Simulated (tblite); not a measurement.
**CH3Cl3GeS (Ge(SMe)Cl3) at GFN2-xTB**

Aim: the solvation energy at fixed shape (ALPB, ch2cl2) of CH3Cl3GeS (Ge(SMe)Cl3) at GFN2-xTB, from 2 runs. Input form: a Python script.

The results are computed with tblite 0.8.0.

3 further runs of the same task are left out: 3 set aside as unsound or not needed.

## (1) The molecule

The species is CH3Cl3GeS (9 atoms), meant as a singlet with charge 0. SMILES: `C[S][Ge]([Cl])([Cl])[Cl]`. Geometry: a GFN2-xTB relaxation, a rough one for these elements and not checked as a minimum.

Bond lengths: Ge1–S2 2.255 Å, S2–C3 1.827 Å, Ge1–Cl7 2.149 Å, Ge1–Cl8 2.126 Å, Ge1–Cl9 2.150 Å, C3–H4 1.086 Å, C3–H5 1.085 Å, C3–H6 1.086 Å. Some angles: Ge1–S2–C3 99.7°, S2–Ge1–Cl7 111.0°, S2–Ge1–Cl8 111.3°, S2–Ge1–Cl9 110.7°, Cl7–Ge1–Cl8 108.8°, Cl7–Ge1–Cl9 106.1°, Cl8–Ge1–Cl9 108.9°, S2–C3–H4 110.0°, S2–C3–H5 105.4°, S2–C3–H6 110.1°.

## (2) A calculation of the kind “dissociation” at GFN2-xTB

File script.py:

```python
import json
import numpy as np
from tblite.interface import Calculator

symbols = ["Ge", "S", "C", "H", "H", "H", "Cl", "Cl", "Cl"]
numbers = np.array([32, 16, 6, 1, 1, 1, 17, 17, 17])
positions = np.array([  # bohr
    [-0.730738, 1.641378, -2.150981],
    [-0.786428, 1.505261, 2.106950],
    [0.686027, -1.576863, 2.608786],
    [-0.466328, -3.050812, 1.766233],
    [0.763317, -1.820449, 4.643133],
    [2.582670, -1.589505, 1.826477],
    [3.078439, 1.605114, -3.558883],
    [-2.585353, 4.927612, -3.528024],
    [-2.541606, -1.641737, -3.713709],
])

def run(atoms, charge, uhf):
    calculator = Calculator("GFN2-xTB", numbers[atoms], positions[atoms], charge=charge, uhf=uhf)
    calculator.set("verbosity", 0)
    return calculator.singlepoint()

result = run(list(range(len(numbers))), 0, 0)
a, b = [1, 2, 3, 4, 5], [0, 6, 7, 8]  # atoms on either side of the bond
channels = [[0, 1, 0, 1], [1, 0, -1, 0], [-1, 0, 1, 0]]  # charge and unpaired electrons of a, then of b
print(f"whole molecule: E = {result.get('energy'):.8f} Eh")
print("fragment a:", " ".join(symbols[i] for i in a), "  fragment b:", " ".join(symbols[i] for i in b))
de = []
for qa, na, qb, nb in channels:
    ea, eb = run(a, qa, na).get("energy"), run(b, qb, nb).get("energy")
    de.append(float(ea + eb - result.get("energy")))
    print(f"a({qa:+d}, {na}) + b({qb:+d}, {nb}): E(a) = {ea:.6f}, E(b) = {eb:.6f} Eh, snapping energy {de[-1] * 627.5095:.3f} kcal/mol")
out = {k: np.asarray(result.get(k)).tolist() for k in ("energy", "gradient", "charges", "dipole", "orbital-energies", "orbital-occupations")}
out.update(symbols=symbols, positions=(positions * 0.529177210903).tolist(), snap=de)
json.dump(out, open("results.json", "w"))
```

Started as:

```
$ python script.py
```

Log:

```text
whole molecule: E = -22.67015809 Eh
fragment a: S C H H H   fragment b: Ge Cl Cl Cl
a(+0, 1) + b(+0, 1): E(a) = -6.865853, E(b) = -15.713007 Eh, snapping energy 57.291 kcal/mol
a(+1, 0) + b(-1, 0): E(a) = -6.352809, E(b) = -16.001925 Eh, snapping energy 197.932 kcal/mol
a(-1, 0) + b(+1, 0): E(a) = -7.102425, E(b) = -15.222315 Eh, snapping energy 216.753 kcal/mol
```

It took 0.28 s on 1 thread of Intel Xeon at 2.50GHz (Skylake/Cascade Lake), shared host.

## (3) A calculation of the kind “dissociation” at GFN2-xTB (ALPB ch2cl2)

File geom.xyz:

```xyz
9
Ge(SMe)Cl3
Ge    -0.386690     0.868580    -1.138250
S     -0.416160     0.796550     1.114950
C      0.363030    -0.834440     1.380510
H     -0.246770    -1.614420     0.934650
H      0.403930    -0.963340     2.457040
H      1.366690    -0.841130     0.966530
Cl     1.629040     0.849390    -1.883280
Cl    -1.368110     2.607580    -1.866950
Cl    -1.344960    -0.868770    -1.965210
```

File script.py:

```python
import json
import numpy as np
from tblite.interface import Calculator
from tblite.interface import symbols_to_numbers

symbols = list(map(str, np.loadtxt("geom.xyz", skiprows=2, usecols=0, dtype=str, ndmin=1)))
numbers = np.array(symbols_to_numbers(symbols))
positions = np.loadtxt("geom.xyz", skiprows=2, usecols=(1, 2, 3), ndmin=2) / 0.5291772

def run(atoms, charge, uhf):
    calculator = Calculator("GFN2-xTB", numbers[atoms], positions[atoms], charge=charge, uhf=uhf)
    calculator.set("verbosity", 0)
    calculator.add("alpb-solvation", "ch2cl2")
    return calculator.singlepoint()

res = run(list(range(len(numbers))), 0, 0)
a, b = [0, 1, 2, 3, 5, 6, 7, 8], [4]  # atoms on either side of the bond
channels = [[0, 1, 0, 1], [1, 0, -1, 0]]  # charge and unpaired electrons of a, then of b
print(f"whole molecule: E = {res.get('energy'):.8f} Eh")
print("fragment a:", " ".join(symbols[i] for i in a), "  fragment b:", " ".join(symbols[i] for i in b))
de = []
for qa, na, qb, nb in channels:
    ea, eb = run(a, qa, na).get("energy"), run(b, qb, nb).get("energy")
    de.append(float(ea + eb - res.get("energy")))
    print(f"a({qa:+d}, {na}) + b({qb:+d}, {nb}): E(a) = {ea:.6f}, E(b) = {eb:.6f} Eh, snapping energy {de[-1] * 27.211386:.3f} eV")
out = {k: np.asarray(res.get(k)).tolist() for k in ("energy", "gradient", "charges", "dipole", "orbital-energies", "orbital-occupations")}
out.update(symbols=symbols, positions=(positions * 0.529177210903).tolist(), snap=de)
json.dump(out, open("results.json", "w"))
```

Started as:

```
$ python script.py
```

Log:

```text
whole molecule: E = -22.68207795 Eh
fragment a: Ge S C H H Cl Cl Cl   fragment b: H
a(+0, 1) + b(+0, 1): E(a) = -22.072815, E(b) = -0.391373 Eh, snapping energy 5.929 eV
a(+1, 0) + b(-1, 0): E(a) = -21.647874, E(b) = -0.750513 Eh, snapping energy 7.720 eV
```

Run time: 0.37 s. Hardware: 1 thread of Intel Xeon at 2.50GHz (Skylake/Cascade Lake), shared host.

## (4) Summary of results

Level: GFN2-xTB.

```
                                        quantity         value
                         gas phase: total energy  -22.67016 Eh
                        gas phase: dipole moment        1.92 D
                          gas phase: HOMO energy     -10.82 eV
                          gas phase: LUMO energy      -7.66 eV
                        gas phase: HOMO–LUMO gap       3.15 eV
             gas phase: largest force on an atom    0.009 eV/Å
                      ALPB, ch2cl2: total energy  -22.68208 Eh
                     ALPB, ch2cl2: dipole moment        2.15 D
                       ALPB, ch2cl2: HOMO energy     -10.75 eV
                       ALPB, ch2cl2: LUMO energy      -7.67 eV
                     ALPB, ch2cl2: HOMO–LUMO gap       3.08 eV
          ALPB, ch2cl2: largest force on an atom    0.169 eV/Å
energy change from gas to solvent at fixed shape     -0.324 eV
```

**Reading.** The solvent model (ALPB, ch2cl2) lowers the energy by 0.32 eV (−31.3 kJ/mol) at the same shape. Mulliken charges (gas phase) run from -0.15 on S2 to +0.35 on Ge1.
